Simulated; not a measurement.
Consider vertical energies of changing the electron count of C₂H₆GeSi, SMILES [SiH3]C#[C][GeH3] (unnamed code through its Python package).

Script `ip_c2h6gesi.py`:
```python
# -*- coding: utf-8 -*-
import dft as az


def single_point(molecule, charge=0, unpaired=0):
    calc = (
        molecule.calculation()
        .basis(gaussian='6-31G*')
        .functional('r2scan')
        .scf(lower_state_search='light')
    )
    if charge:
        calc = calc.charge(charge)
    if unpaired:
        calc = calc.spin('collinear', total=unpaired)
    report = calc.run(threads=1).report
    if report['published_state_doubts']:
        print('  doubts:', report['published_state_doubts'])
    return report['free_energy_ev']

GEOMETRY = '''
Si   -1.15930    1.62290   -1.33080
C    -0.32480    0.42810   -0.35400
C     0.23480   -0.38850    0.28970
Ge    1.26660   -1.66940    1.33200
H    -2.01280    0.98050   -2.38410
H    -2.08790    2.47110   -0.46780
H    -0.21060    2.56190   -1.99030
H     0.76010   -3.08250    0.92170
H     0.89910   -1.42980    2.88100
H     2.71800   -1.54560    1.10550
'''

molecule = az.Crystal.molecule()
for line in GEOMETRY.strip().splitlines():
    symbol, *xyz = line.split()
    molecule = molecule.atom(symbol, [float(v) for v in xyz])

parent = single_point(molecule, 0, 0)
cation = single_point(molecule, 1, 1)
print(f'E(N)   = {parent:.5f} eV')
print(f'E(N-1) = {cation:.5f} eV  (1 unpaired)')
print(f'vertical ionisation energy {cation - parent:.3f} eV')
```

What does it cost to change the electron count at this fixed geometry?

At this unrelaxed geometry removing an electron costs 9.84 eV.

What the script printed:

Output of `python ip_c2h6gesi.py`:
```text
E(N)   = -66554.60469 eV
E(N-1) = -66544.76678 eV  (1 unpaired)
vertical ionisation energy 9.838 eV
```

Reading the output:
- The settings weren't tested for convergence.
- The geometry is a force-field or estimated start, not a minimum of this method, and the basis set is short of its limit. All parts are taken at fixed geometry, without zero-point energy. At an unrelaxed start these energies can be a whole eV from those at the minimum, and a small affinity can change sign.
- It ran for 22 s on 1 thread of Intel(R) Xeon(R) 6975P-C (Granite Rapids) (shared host), peak memory 0.35 GiB.
